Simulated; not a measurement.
# InW2: a trial structure relaxed

Where does InW2 go from the start given, cadmium chloride type (R-3m, No. 166)?

Computed with an electronic-structure code (DFT PBE, scalar-relativistic, plane waves, PAW, unless a step's input says otherwise).

1 further run of the same task is left out (it didn't finish).

## Step 1: The structure to begin with

Symmetry: R-3m, No. 166, trigonal system. Conventional cell: a = 3.543 Å, b = 3.543 Å, c = 16.053 Å, α = 90.00°, β = 90.00°, γ = 120.00°. In (site symmetry -3m) is surrounded by 6 W at 2.44 Å. Around W (site symmetry 3m) lie 3 In at 2.44 Å.

As a file:

```
CELL_PARAMETERS angstrom
1.77174 1.02291 5.35110
-1.77174 1.02291 5.35110
0.00000 -2.04583 5.35110
ATOMIC_POSITIONS crystal
In 0.00000 0.00000 0.00000
W 0.75000 0.75000 0.75000
W 0.25000 0.25000 0.25000
```

## Step 2: Probe: one point at the start

Input file input.yaml:

```yaml
crystal:
  lattice:
    - [1.7717378339, 1.0229133153, 5.3511014916]
    - [-1.7717378339, 1.0229133153, 5.3511014916]
    - [0.0, -2.0458266306, 5.3511014916]
  atoms:
    - { symbol: In, position: [0.0, 0.0, 0.0] }
    - { symbol: W, position: [0.75, 0.75, 0.75] }
    - { symbol: W, position: [0.25, 0.25, 0.25] }
basis:
  ecutwfc: 420
kpoints:
  mp_grid: { grid: [6, 6, 6] }
hamiltonian:
  xc: pbe
scf:
  occupations: { method: gaussian, width: 0.1 }
  lower_state_search: "off"
output:
  forces: true
  stress: true
  eigenvalues: true
```

Started as:

```sh
> dft run input.yaml --threads 1 --pin off --max-ram 2560MiB --backend cpu --events-out ev --progress --plain --runs-dir out
```

Standard output (excerpt; [...] marks lines left out):

```text
Warning: RAYON_NUM_THREADS=1 ignored (pool sized by the plan → 1); use --threads N
[...]
Pseudopotentials: kind: paw
Pseudopotential: In, paw, valence charge 13, recommended cutoff 420 eV (normal), In.paw
Pseudopotential: W, paw, valence charge 14, recommended cutoff 420 eV (normal), W.paw
Functional definition: PBE
[...]
Crystal: 3 atoms, lattice volume = 58.188 Å³
Basis set: ecut = 420 eV, 1145 PW (Γ), FFT grids on a1−a3, a2−a3, a3, exchange–correlation on 48×48×80 points (8 copies of the dense FFT grid, shifted against one another)
Bands: 25, of which v1, the nominal top of the filled ones, is band 21 counted from 1 (20 counted from 0)
Symmetry: 12 space group operations
Space group: R-3m (ITA 166), of the structure as read, at distance tolerance 3.9e-5 Å
k-points: 32 of 216
[...]
SCF iter   1: F=—  HF=-26358.431531 eV  |F-HF|=—  |Δ(HF+E_count)|=         —  Δρ=7.14e-3  dr2=1.74e-2  ethr=1.77e-3  ⟨swp⟩=5.5  Hψ=3611  notcnv=0
[...]
SCF iter   6: F=-26358.429234 eV  HF=-26358.429234 eV  |F-HF|=9.90e-10  |Δ(HF+E_count)|=   4.54e-8  Δρ=5.85e-6  dr2=1.99e-8  ethr=2.44e-10  ⟨swp⟩=5.7  Hψ=3186  notcnv=0
[...]
SCF converged after 6 iterations
Free energy (F): -26358.429234 eV
[...]
E sigma→0 (E₀):  -26358.418679 eV
Entropy (-TS):   -0.021111 eV (-7.037 meV/atom)
Fermi energy:    16.380115 eV
[...]
--- Forces (eV/Å), atoms counted from 1 ---
  atom   1  In    -0.00000000    -0.00000000    -0.00000000
  atom   2  W      0.00000000    -0.00000000     7.21492260
  atom   3  W      0.00000000     0.00000000    -7.21492260
[...]
--- Stress (GPa, compression-positive) ---
       30.711576       0.000000       0.000000
        0.000000      30.711576      -0.000000
        0.000000      -0.000000      22.079351
  P = ⅓ Tr σ = 27.8342 GPa (278.342 kbar)
--- Band table (eV; the first three rows and the last of 32) ---
  k-point 0: bands = ["-57.7170", "-57.7055", "-22.0652", "-22.0076", "-22.0076", "-21.9497", "-21.9497", "-21.8504", "1.2606", "1.2606", "1.5441", "1.5582", "1.5582", "6.5147", "11.2660", "14.1869", "14.1869", "15.2417", "15.5839", "15.5839", "16.2878", "17.5084", "17.5084", "17.9768", "17.9768"]
[...]
```

Run time: 2.5 s. Hardware: 1 thread of Arm Neoverse V1, shared host; peak memory 0.34 GiB.

From the probe: pressure 27.8 GPa, largest force 7.21 eV/Å, gap on this mesh none (metal). With stress or forces this large, a rough relaxation on a coarse mesh goes ahead of the careful one.

## Step 3: Rough relaxation on the coarse mesh

Edit input.yaml of step 2 so:

```diff
@@ -22 +22,6 @@
   eigenvalues: true
+relax:
+  adjacent_minimum: "off"
+  f_tol: 0.04
+  max_steps: 70
+  cell: { stress_tol: 0.4 }
```

Started as:

```sh
> dft run input.yaml --threads 1 --pin off --max-ram 2560MiB --backend cpu --events-out ev --progress --plain --runs-dir out
```

Standard output:

```text
Warning: RAYON_NUM_THREADS=1 ignored (pool sized by the plan → 1); use --threads N
basis.fft_grid_basis auto: the FFT boxes are laid along the combinations [[1, 0, -1], [0, 1, -1], [0, 0, 1]] of the cell's own vectors, 3.543, 3.543 and 5.729 Å long. The dense box has 24×24×40 points. Along the cell's own vectors, as sized, it would have 40×40×40, 2.78 times as many. Of the 12 symmetry operations that the crystal satisfies within crystal.symmetry.tolerance (time reversal apart; of a slab, those that keep its plane) the dense box along the cell's own vectors carries 12, and the one as laid loses 8 of those. basis.fft_grid_basis: typed keeps the cell's own vectors: state it where this run's energies or levels are differenced outside the engine with another run's, or held beside a run that keeps those vectors.
Engine: dft, aarch64-unknown-linux-gnu
[... 4 set-up lines as earlier in the session ...]
  parameter kappa = 0.804
  parameter beta = 0.06672455060314922
  exchange = pbe_x(kappa = kappa, mu = beta*pi^2/3)
  correlation = pbe_c(beta = beta)
Crystal: 3 atoms, lattice volume = 58.188 Å³
Basis set: ecut = 420 eV, 1145 PW (Γ), FFT grids on a1−a3, a2−a3, a3, exchange–correlation on 48×48×80 points (8 copies of the dense FFT grid, shifted against one another)
Bands: 25, of which v1, the nominal top of the filled ones, is band 21 counted from 1 (20 counted from 0)
[... 2 set-up lines as earlier in the session ...]
k-points: 32 of 216
Non-local potential: In, projectors of the file, l = 0: 2, l = 1: 2, l = 2: 2, l = 3: 2
Non-local potential: W, projectors of the file, l = 0: 3, l = 1: 2, l = 2: 2, l = 3: 1
PAW form: soft (Blöchl's): semilocal exchange-correlation on the pseudo side does not see the compensation charge
PAW one-centre angular grid: In, 590 points (default); XC on 64 Gauss nodes
PAW one-centre angular grid: W, 590 points (default); XC on 64 Gauss nodes
Initial density: superposition of atomic densities (neutral atoms: chi_scale 0, normalization atom), corrected by the library's trained network
Initial wavefunctions: pseudopotential atomic-orbital guess
Functional: x = pbe(κ = 0.804, μ = 0.2195149727645171), c = pbe(β = 0.06672455060314922)
SCF iter   1: F=—  HF=-26358.431531 eV  |F-HF|=—  |Δ(HF+E_count)|=         —  Δρ=7.14e-3  dr2=1.74e-2  ethr=1.77e-3  ⟨swp⟩=5.5  Hψ=3611  notcnv=0
preconditioner: auto → Kerker (q_TF=auto, 2.574 Å⁻¹)  [metal: Δε(μ)=0.025 eV  Ē_g=9.104 eV  σ=0.100 eV  W_gap=0.14  n_scr=16 (ndim 8)  ℏωp=24.3 eV  f_vac=0.000  D(μ)=4.22/eV (n_scr^D=42)]
SCF iter   2: F=—  HF=-26358.429427 eV  |F-HF|=—  |Δ(HF+E_count)|=   2.10e-3  Δρ=3.97e-3  dr2=5.25e-3  ethr=4.24e-5  ⟨swp⟩=1.0  Hψ=1057  notcnv=0
SCF iter   3: F=—  HF=-26358.429200 eV  |F-HF|=—  |Δ(HF+E_count)|=   2.27e-4  Δρ=5.66e-4  dr2=1.28e-4  ethr=1.28e-5  ⟨swp⟩=2.0  Hψ=991  notcnv=0
SCF iter   4: F=—  HF=-26358.429232 eV  |F-HF|=—  |Δ(HF+E_count)|=   3.20e-5  Δρ=1.40e-4  dr2=8.80e-6  ethr=3.13e-7  ⟨swp⟩=2.3  Hψ=1069  notcnv=0
SCF iter   5: F=—  HF=-26358.429234 eV  |F-HF|=—  |Δ(HF+E_count)|=   2.46e-6  Δρ=2.69e-5  dr2=3.20e-7  ethr=2.15e-8  ⟨swp⟩=2.6  Hψ=1148  notcnv=0
SCF iter   6: F=-26358.429234 eV  HF=-26358.429234 eV  |F-HF|=9.68e-10  |Δ(HF+E_count)|=   4.58e-8  Δρ=5.85e-6  dr2=1.99e-8  ethr=2.44e-10  ⟨swp⟩=5.7  Hψ=3191  notcnv=0
SCF 1 converged in 6 iterations: F = -26358.429234 eV  dr2 = 1.99e-8
relax step   1: F+E_penalty+E_count = -26358.42923423 eV  Δ(F+E_penalty+E_count) = +0.000e0 eV  max|allowed force component| = 7.215e0 eV/Å  Δτ_max = 0.0000 Å  P = +27.834 GPa  Ω = 58.188 Å³  (6 SCF iters, dr2 threshold 1.00e-7 eV, accepted)
Crystal: 3 atoms, lattice volume = 60.333 Å³
Basis set: ecut = 420 eV, 1177 PW (Γ), FFT grids on a1−a3, a2−a3, a3, exchange–correlation on 48×48×80 points (8 copies of the dense FFT grid, shifted against one another)
Initial density: handed on by an earlier stage of this run
Initial wavefunctions: those handed on with the density
iter 1 solved again at ethr=8.57e-4 eV; its pass at ethr=3.10e-3 eV (dr2=3.51e-1 eV) is discarded
SCF iter   1: F=—  HF=-26361.096153 eV  |F-HF|=—  |Δ(HF+E_count)|=         —  Δρ=2.07e-2  dr2=3.52e-1  ethr=8.57e-4  ⟨swp⟩=1.0  Hψ=4827  notcnv=0
preconditioner: auto → Kerker (q_TF=auto, 2.558 Å⁻¹)  [metal: Δε(μ)=0.082 eV  Ē_g=8.672 eV  σ=0.100 eV  W_gap=0.40  n_scr=22 (ndim 8)  ℏωp=23.9 eV  f_vac=0.000  D(μ)=3.19/eV (n_scr^D=28)]
SCF iter   2: F=—  HF=-26361.056037 eV  |F-HF|=—  |Δ(HF+E_count)|=   4.01e-2  Δρ=1.21e-2  dr2=1.56e-1  ethr=8.57e-4  ⟨swp⟩=1.0  Hψ=800  notcnv=0
SCF iter   3: F=—  HF=-26361.024047 eV  |F-HF|=—  |Δ(HF+E_count)|=   3.20e-2  Δρ=1.74e-3  dr2=3.11e-3  ethr=3.80e-4  ⟨swp⟩=2.0  Hψ=1173  notcnv=0
SCF iter   4: F=—  HF=-26361.023411 eV  |F-HF|=—  |Δ(HF+E_count)|=   6.37e-4  Δρ=3.77e-4  dr2=8.03e-5  ethr=7.59e-6  ⟨swp⟩=2.0  Hψ=1168  notcnv=0
SCF iter   5: F=—  HF=-26361.023411 eV  |F-HF|=—  |Δ(HF+E_count)|=   7.23e-7  Δρ=9.14e-5  dr2=6.05e-6  ethr=1.96e-7  ⟨swp⟩=2.1  Hψ=1058  notcnv=0
SCF iter   6: F=-26361.023411 eV  HF=-26361.023411 eV  |F-HF|=7.57e-9  |Δ(HF+E_count)|=   6.61e-8  Δρ=1.96e-5  dr2=2.45e-7  ethr=7.32e-10  ⟨swp⟩=4.9  Hψ=3669  notcnv=0
SCF 2 converged in 6 iterations: F = -26361.023411 eV  dr2 = 2.45e-7
relax step   2: F+E_penalty+E_count = -26361.02341142 eV  Δ(F+E_penalty+E_count) = -2.594e0 eV  max|allowed force component| = 5.374e0 eV/Å  Δτ_max = 0.1949 Å  P = +2.616 GPa  Ω = 60.333 Å³  energy of the carried Pulay correction = -1.059e-3 eV  (6 SCF iters, dr2 threshold 3.00e-7 eV, accepted)
Crystal: 3 atoms, lattice volume = 58.910 Å³
Basis set: ecut = 420 eV, 1157 PW (Γ), FFT grids on a1−a3, a2−a3, a3, exchange–correlation on 48×48×80 points (8 copies of the dense FFT grid, shifted against one another)
iter 1 solved again at ethr=6.46e-4 eV; its pass at ethr=3.10e-3 eV (dr2=2.65e-1 eV) is discarded
SCF iter   1: F=—  HF=-26363.099716 eV  |F-HF|=—  |Δ(HF+E_count)|=         —  Δρ=2.37e-2  dr2=2.66e-1  ethr=6.46e-4  ⟨swp⟩=1.0  Hψ=4494  notcnv=0
preconditioner: auto → Kerker (q_TF=auto, 2.568 Å⁻¹)  [metal: Δε(μ)=0.033 eV  Ē_g=8.878 eV  σ=0.100 eV  W_gap=0.18  n_scr=22 (ndim 8)  ℏωp=24.2 eV  f_vac=0.000  D(μ)=3.24/eV (n_scr^D=28)]
SCF iter   2: F=—  HF=-26363.076506 eV  |F-HF|=—  |Δ(HF+E_count)|=   2.32e-2  Δρ=1.39e-2  dr2=1.11e-1  ethr=6.46e-4  ⟨swp⟩=1.0  Hψ=800  notcnv=0
SCF iter   3: F=—  HF=-26363.059673 eV  |F-HF|=—  |Δ(HF+E_count)|=   1.68e-2  Δρ=1.44e-3  dr2=1.53e-3  ethr=2.71e-4  ⟨swp⟩=2.0  Hψ=1159  notcnv=0
SCF iter   4: F=—  HF=-26363.059429 eV  |F-HF|=—  |Δ(HF+E_count)|=   2.44e-4  Δρ=2.68e-4  dr2=4.28e-5  ethr=3.73e-6  ⟨swp⟩=2.2  Hψ=1194  notcnv=0
SCF iter   5: F=—  HF=-26363.059429 eV  |F-HF|=—  |Δ(HF+E_count)|=   3.34e-8  Δρ=6.63e-5  dr2=3.03e-6  ethr=1.04e-7  ⟨swp⟩=2.2  Hψ=1075  notcnv=0
SCF iter   6: F=-26363.059429 eV  HF=-26363.059429 eV  |F-HF|=7.68e-8  |Δ(HF+E_count)|=   1.49e-7  Δρ=1.62e-5  dr2=1.96e-7  ethr=7.32e-10  ⟨swp⟩=7.1  Hψ=3581  notcnv=0
SCF 3 converged in 6 iterations: F = -26363.059429 eV  dr2 = 1.96e-7
relax step   3: F+E_penalty+E_count = -26363.05942860 eV  Δ(F+E_penalty+E_count) = -2.036e0 eV  max|allowed force component| = 4.693e0 eV/Å  Δτ_max = 0.1948 Å  P = -1.291 GPa  Ω = 58.910 Å³  energy of the carried Pulay correction = -3.608e-4 eV  (6 SCF iters, dr2 threshold 3.00e-7 eV, accepted)
[... from here on, the SCF cycles and remarks between the steps are left out ...]
relax step   4: F+E_penalty+E_count = -26364.33149492 eV  Δ(F+E_penalty+E_count) = -1.272e0 eV  max|allowed force component| = 5.892e-1 eV/Å  Δτ_max = 0.1949 Å  P = +7.173 GPa  Ω = 57.690 Å³  energy of the carried Pulay correction = +2.517e-4 eV  (7 SCF iters, dr2 threshold 3.00e-7 eV, accepted)
relax step   5: F+E_penalty+E_count = -26364.66576707 eV  Δ(F+E_penalty+E_count) = -3.343e-1 eV  max|allowed force component| = 7.540e-2 eV/Å  Δτ_max = 0.0278 Å  P = +1.789 GPa  Ω = 59.404 Å³  energy of the carried Pulay correction = -6.056e-4 eV  (6 SCF iters, dr2 threshold 3.00e-7 eV, accepted)
relax step   6: F+E_penalty+E_count = -26364.95409721 eV  Δ(F+E_penalty+E_count) = -2.883e-1 eV  max|allowed force component| = 1.205e-1 eV/Å  Δτ_max = 0.0007 Å  P = -2.459 GPa  Ω = 59.984 Å³  energy of the carried Pulay correction = -8.899e-4 eV  (6 SCF iters, dr2 threshold 3.00e-7 eV, accepted)
relax step   7: F+E_penalty+E_count = -26365.26863051 eV  Δ(F+E_penalty+E_count) = -3.145e-1 eV  max|allowed force component| = 7.823e-1 eV/Å  Δτ_max = 0.0156 Å  P = -1.150 GPa  Ω = 59.033 Å³  energy of the carried Pulay correction = -4.222e-4 eV  (6 SCF iters, dr2 threshold 3.00e-7 eV, accepted)
relax step   8: F+E_penalty+E_count = -26365.61110690 eV  Δ(F+E_penalty+E_count) = -3.425e-1 eV  max|allowed force component| = 5.801e-1 eV/Å  Δτ_max = 0.0388 Å  P = -4.747 GPa  Ω = 57.692 Å³  energy of the carried Pulay correction = +2.505e-4 eV  (6 SCF iters, dr2 threshold 3.00e-7 eV, accepted)
relax step   9: F+E_penalty+E_count = -26365.74644657 eV  Δ(F+E_penalty+E_count) = -1.353e-1 eV  max|allowed force component| = 1.991e-2 eV/Å  Δτ_max = 0.0106 Å  P = +3.475 GPa  Ω = 54.416 Å³  energy of the carried Pulay correction = +1.961e-3 eV  (6 SCF iters, dr2 threshold 3.00e-7 eV, accepted)
relax step  10: F+E_penalty+E_count = -26365.76650796 eV  Δ(F+E_penalty+E_count) = -2.006e-2 eV  max|allowed force component| = 7.472e-3 eV/Å  Δτ_max = 0.0044 Å  P = -0.066 GPa  Ω = 55.667 Å³  energy of the carried Pulay correction = +1.296e-3 eV  (6 SCF iters, dr2 threshold 3.00e-7 eV, accepted)
relax step  11: F+E_penalty+E_count = -26365.76662336 eV  Δ(F+E_penalty+E_count) = -1.154e-4 eV  max|allowed force component| = 2.515e-2 eV/Å  Δτ_max = 0.0008 Å  P = +0.300 GPa  Ω = 55.584 Å³  energy of the carried Pulay correction = +1.340e-3 eV  (6 SCF iters, dr2 threshold 3.00e-7 eV, accepted)
relax step  12: F+E_penalty+E_count = -26365.76669172 eV  Δ(F+E_penalty+E_count) = -6.836e-5 eV  max|allowed force component| = 2.621e-3 eV/Å  Δτ_max = 0.0000 Å  P = +0.005 GPa  Ω = 55.654 Å³  energy of the carried Pulay correction = +1.303e-3 eV  (6 SCF iters, dr2 threshold 3.00e-7 eV, accepted)
relax step  13: F+E_penalty+E_count = -26365.81182010 eV  Δ(F+E_penalty+E_count) = -4.513e-2 eV  max|allowed force component| = 6.635e-3 eV/Å  Δτ_max = 0.0000 Å  P = +1.243 GPa  Ω = 55.654 Å³  stress off target by 3.60e0 GPa  SCF on the basis re-selected at this cell (its energy is not comparable with the rows above)  (6 SCF iters)
relax step  14: F+E_penalty+E_count = -26365.82050767 eV  Δ(F+E_penalty+E_count) = -8.688e-3 eV  max|allowed force component| = 1.995e-3 eV/Å  Δτ_max = 0.0055 Å  P = +0.277 GPa  Ω = 56.028 Å³  energy of the carried Pulay correction = -1.401e-4 eV  (6 SCF iters, dr2 threshold 3.00e-7 eV, accepted)
relax step  15: F+E_penalty+E_count = -26365.82102678 eV  Δ(F+E_penalty+E_count) = -5.191e-4 eV  max|allowed force component| = 1.172e-3 eV/Å  Δτ_max = 0.0019 Å  P = -0.034 GPa  Ω = 56.158 Å³  energy of the carried Pulay correction = -1.881e-4 eV  (6 SCF iters, dr2 threshold 3.00e-7 eV, accepted)
iter 1 solved again at ethr=5.11e-8 eV; its pass at ethr=3.10e-3 eV (dr2=2.10e-5 eV) is discarded
SCF iter   1: F=—  HF=-26365.821210 eV  |F-HF|=—  |Δ(HF+E_count)|=         —  Δρ=8.93e-5  dr2=1.90e-7  ethr=5.11e-8  ⟨swp⟩=3.8  Hψ=5555  notcnv=0
preconditioner: auto → Kerker (q_TF=auto, 2.589 Å⁻¹)  [metal: Δε(μ)=0.003 eV  Ē_g=9.811 eV  σ=0.100 eV  W_gap=0.02  n_scr=16 (ndim 8)  ℏωp=24.8 eV  f_vac=0.000  D(μ)=3.33/eV (n_scr^D=36)]
SCF iter   2: F=—  HF=-26365.821224 eV  |F-HF|=—  |Δ(HF+E_count)|=   1.38e-5  Δρ=4.58e-5  dr2=5.16e-8  ethr=4.62e-10  ⟨swp⟩=2.3  Hψ=1229  notcnv=0
iter 3 did not close the SCF: its close was put off for the readings that it lacked (scf_convergence_deferred on its scf_iter line)
SCF iter   3: F=-26365.821226 eV  HF=-26365.821226 eV  |F-HF|=1.06e-9  |Δ(HF+E_count)|=   2.43e-6  Δρ=1.56e-6  dr2=3.23e-10  ethr=1.26e-10  ⟨swp⟩=2.2  Hψ=1468  notcnv=0
iter 4 did not close the SCF: its close was put off for the readings that it lacked (scf_convergence_deferred on its scf_iter line)
SCF iter   4: F=-26365.821226 eV  HF=-26365.821226 eV  |F-HF|=5.09e-11  |Δ(HF+E_count)|=   1.08e-9  Δρ=2.90e-7  dr2=3.08e-11  ethr=1.00e-12  ⟨swp⟩=2.4  Hψ=1076  notcnv=0
iter 5 did not close the SCF: its close was put off for the readings that it lacked (scf_convergence_deferred on its scf_iter line)
SCF iter   5: F=-26365.821226 eV  HF=-26365.821226 eV  |F-HF|=7.28e-12  |Δ(HF+E_count)|=  5.82e-11  Δρ=3.06e-8  dr2=9.88e-13  ethr=1.00e-12  ⟨swp⟩=1.0  Hψ=800  notcnv=0
iter 6 did not close the SCF: its close was put off for the readings that it lacked (scf_convergence_deferred on its scf_iter line)
SCF iter   6: F=-26365.821226 eV  HF=-26365.821226 eV  |F-HF|=7.28e-12  |Δ(HF+E_count)|=  7.28e-12  Δρ=6.40e-9  dr2=4.66e-14  ethr=1.00e-12  ⟨swp⟩=1.0  Hψ=800  notcnv=0
SCF iter   7: F=-26365.821226 eV  HF=-26365.821226 eV  |F-HF|=1.46e-11  |Δ(HF+E_count)|=    0.00e0  Δρ=1.23e-9  dr2=7.19e-16  ethr=1.00e-12  ⟨swp⟩=1.0  Hψ=1728  notcnv=0
SCF 16 converged in 7 iterations: F = -26365.821226 eV  dr2 = 7.19e-16
relax step  16: F+E_penalty+E_count = -26365.82122629 eV  Δ(F+E_penalty+E_count) = -1.995e-4 eV  max|allowed force component| = 1.095e-3 eV/Å  Δτ_max = 0.0000 Å  P = -0.035 GPa  Ω = 56.158 Å³  stress off target by 4.78e-2 GPa  SCF on the basis re-selected at this cell (its energy is not comparable with the rows above)  (7 SCF iters)
basis re-selected at this cell: Δ(F+E_penalty+E_count) = -1.995e-4 eV, ΔP = -0.001 GPa vs the last step (what re-selecting the basis moved, of the pressure what is left beyond the Pulay correction that the steps carried, after the strain that the cell walked since its last selection, with what the two solves' SCF thresholds leave and, on support functions, any second-order correction that the steps lacked; it is no measure of the basis error at this ecutwfc). This SCF's stress stands 4.78e-2 GPa from its target on what of the cell is left free (relax.cell.stress_tol is 4.00e-1 GPa) and its largest allowed force component is 1.10e-3 eV/Å (relax.f_tol is 4.00e-2 eV/Å): within both
SCF converged after 7 iterations
Free energy (F): -26365.821226 eV
Harris-Foulkes:  -26365.821226 eV  (|F-HF|=1.46e-11)
Internal energy: -26365.804598 eV  (E = F + TS)
E sigma→0 (E₀):  -26365.812912 eV
Entropy (-TS):   -0.016628 eV (-5.543 meV/atom)
Fermi energy:    17.414154 eV
--- Per-component energies (eV) ---
  E_band       = -226.250611
  E_kinetic    = 1142.088043
  E_local      = -2506.735339  (includes V_loc(G=0)·N_el)
  E_nonlocal   = 370.397825
  E_hartree    = 948.664727
  E_xc         = -748.189057
  E_vxc        = -575.748727  (∫ρ·V_xc dr)
  E_paw        = -21280.161913  (= ΣΔE_a)
  E_vpaw       = -553.581772  (= ΣTr[D̂ρ^β])
  E_aug_tail   = -0.000096  (compensation charges beyond the density's cutoff)
  E_ewald      = -4291.868790
  E_smearing   = -0.016628  (= −TS)
  E_closure    = -0.000000  (closes the sum)
  Σ components = -26365.821226   (vs F -26365.821226, Δ=0.00e0)
--- Forces (eV/Å), atoms counted from 1 ---
  atom   1  In    -0.00000000    -0.00000000    -0.00000000
  atom   2  W     -0.00000000     0.00000000    -0.00109521
  atom   3  W      0.00000000     0.00000000     0.00109521
  max |Σ_I F_I| component: 1.16e-18 eV/Å
--- Stress (GPa, compression-positive) ---
       -0.029115       0.000000      -0.000000
        0.000000      -0.029115       0.000000
       -0.000000       0.000000      -0.047775
  P = ⅓ Tr σ = -0.0353 GPa (-0.353 kbar)
--- Band table (eV; the first three rows and the last of 32) ---
  k-point 0: bands = ["-56.3200", "-56.1249", "-21.0910", "-20.4634", "-20.4634", "-20.0999", "-20.0999", "-20.0295", "2.7091", "2.7475", "2.7475", "3.1313", "3.1313", "7.5223", "11.6780", "11.7430", "14.3280", "16.0000", "16.0000", "16.0084", "16.0084", "19.3728", "19.6157", "19.6157", "21.3883"]
  k-point 1: bands = ["-56.3026", "-56.1304", "-21.0726", "-20.6389", "-20.5127", "-20.1601", "-20.0995", "-19.9895", "2.6773", "2.8329", "2.8731", "3.0338", "3.1119", "8.2198", "12.1023", "12.4988", "14.2472", "15.5086", "16.1784", "16.4194", "16.7037", "18.2352", "19.1798", "19.6107", "21.4963"]
  k-point 2: bands = ["-56.2608", "-56.1482", "-21.0653", "-20.9164", "-20.6027", "-20.2152", "-20.1064", "-20.0100", "2.5467", "2.8476", "3.0486", "3.0659", "3.1416", "10.2064", "12.8180", "13.1239", "14.3556", "15.4798", "16.2618", "16.9608", "17.6895", "18.4206", "18.6260", "20.5201", "21.2039"]
  k-point 31: bands = ["-56.3200", "-56.1249", "-21.0899", "-20.4634", "-20.4634", "-20.1000", "-20.1000", "-20.0308", "2.7115", "2.7478", "2.7478", "3.1310", "3.1310", "8.1142", "9.5597", "12.5659", "15.9160", "15.9999", "15.9999", "16.0487", "16.0487", "19.4683", "19.4683", "19.6712", "21.4315"]
--- Relaxed structure (14 steps of the walk, 14 accepted, 2 SCFs on fresh bases) ---
  F+E_penalty+E_count = -26365.82122629 eV   max|allowed force component| = 1.095e-3 eV/Å   (the final SCF, on the basis selected at the relaxed cell)
  cell:  # Å, volume = 56.1577 Å³
    - [1.5468887387600685, 0.8930966297295263, 6.774867388577816]
    - [-1.5468887387600685, 0.8930966297295263, 6.774867388577816]
    - [3.1877442680127254e-34, -1.7861932594590517, 6.774867388577816]
  atoms:
    - { symbol: In, position: [-1.123375948172206e-18, -1.1233759481722059e-18, -1.123375948172206e-18] }
    - { symbol: W, position: [0.7880908499773209, 0.7880908499773209, 0.7880908499773208] }
    - { symbol: W, position: [0.2119091500226791, 0.2119091500226791, 0.21190915002267907] }
```

It took 46 s on 1 thread of Arm Neoverse V1, shared host; peak memory 0.36 GiB.

Relaxation path:

| step | energy from step 1 (eV/cell) | largest force component (eV/Å) | pressure (GPa) | volume (Å³) |
| --- | --- | --- | --- | --- |
| 1 | 0.0000 | 7.2149 | 27.83 | 58.19 |
| 2 | -2.5942 | 5.3736 | 2.62 | 60.33 |
| 3 | -4.6302 | 4.6933 | -1.29 | 58.91 |
| 4 | -5.9023 | 0.5892 | 7.17 | 57.69 |
| 5 | -6.2365 | 0.0754 | 1.79 | 59.40 |
| 6 | -6.5249 | 0.1205 | -2.46 | 59.98 |
| 7 | -6.8394 | 0.7823 | -1.15 | 59.03 |
| 8 | -7.1819 | 0.5801 | -4.75 | 57.69 |
| 9 | -7.3172 | 0.0199 | 3.47 | 54.42 |
| 10 | -7.3373 | 0.0075 | -0.07 | 55.67 |
| 11 | -7.3374 | 0.0251 | 0.30 | 55.58 |
| 12 | -7.3375 | 0.0026 | 0.01 | 55.65 |
| 13 | -7.3826 | 0.0066 | 1.24 | 55.65 |
| 14 | -7.3913 | 0.0020 | 0.28 | 56.03 |
| 15 | -7.3918 | 0.0012 | -0.03 | 56.16 |
| 16 | -7.3920 | 0.0011 | -0.04 | 56.16 |

Step 1 is the start. Steps 13, 16 each repeat the geometry before them on a plane-wave basis chosen anew, so the energy can jump there without any move.

Lengths and angles in the start's conventional setting:

|  | before | after | change |
| --- | --- | --- | --- |
| a (Å) | 3.543 | 3.094 | -12.7 % |
| b (Å) | 3.543 | 3.094 | -12.7 % |
| c (Å) | 16.053 | 20.325 | +26.6 % |
| volume (Å³/atom) | 19.40 | 18.72 | -3.5 % |
| shortest distance (Å) | 2.444 | 2.564 | +4.9 % |
| space group (0.01 Å) | R-3m | R-3m | same |

The run keeps the 12 symmetry operations of the start, so it could not have lowered the symmetry.

(Part 1 of 2 ends here.)
